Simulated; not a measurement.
# HgTe: the cost of one run

Computed with an electronic-structure code (DFT PBEsol, spin-orbit coupling, plane waves, PAW, unless a step's input says otherwise).

### Step 1. The system as given

The structure is trigonal, space group P3_221 (No. 154). The conventional cell has a = 4.429 Å, b = 4.429 Å, c = 10.140 Å, α = 90.00°, β = 90.00°, γ = 120.00°. Hg (site symmetry 2) has 4 Te at 2.72 to 3.07 Å as nearest neighbours. Around Te (site symmetry 2) lie 4 Hg at 2.72 to 3.07 Å.

Structure file:

```
CELL_PARAMETERS angstrom
4.42927 0.00000 0.00000
-2.21463 3.83586 0.00000
0.00000 0.00000 10.14035
ATOMIC_POSITIONS crystal
Hg 0.65130 0.65130 0.00000
Hg 0.34870 0.00000 0.66667
Hg 0.00000 0.34870 0.33333
Te 0.55061 0.55061 0.50000
Te 0.44939 0.00000 0.16667
Te 0.00000 0.44939 0.83333
```

### Step 2. Relaxing cell and atoms: HgTe

input.yaml reads:

```yaml
crystal:
  lattice:
    - [4.42927, 0.0, 0.0]
    - [-2.214635, 3.83586, 0.0]
    - [0.0, 0.0, 10.140355]
  atoms:
    - { symbol: Hg, position: [0.651296, 0.651296, 0.0] }
    - { symbol: Hg, position: [0.348704, 0.0, 0.666667] }
    - { symbol: Hg, position: [0.0, 0.348704, 0.333333] }
    - { symbol: Te, position: [0.550608, 0.550608, 0.5] }
    - { symbol: Te, position: [0.449392, 0.0, 0.166667] }
    - { symbol: Te, position: [0.0, 0.449392, 0.833333] }
scf:
  occupations: { method: gaussian, width: 0.03 }
output:
  forces: true
  stress: true
  eigenvalues: true
  write_density: true
  write_potential: true
  elf: true
  volumetric_format: npy
kpoints:
  mp_grid: { grid: [9, 9, 4] }
hamiltonian:
  xc: pbesol
magnetization:
  noncollinear: true
  spin_orbit: true
relax:
  f_tol: 0.005
  max_steps: 60
  cell: { stress_tol: 0.03 }
```

Started as:

```sh
$ dft run input.yaml --threads 8 --pin off --max-ram 16384MiB --backend cpu --events-out ev --progress --plain --runs-dir out
```

**Question.** How long does this run take on 8 threads of Intel Xeon Platinum 8559C (Emerald Rapids), shared host, and how much memory does it need?

About 4 min, with a peak of 3.7 GiB.
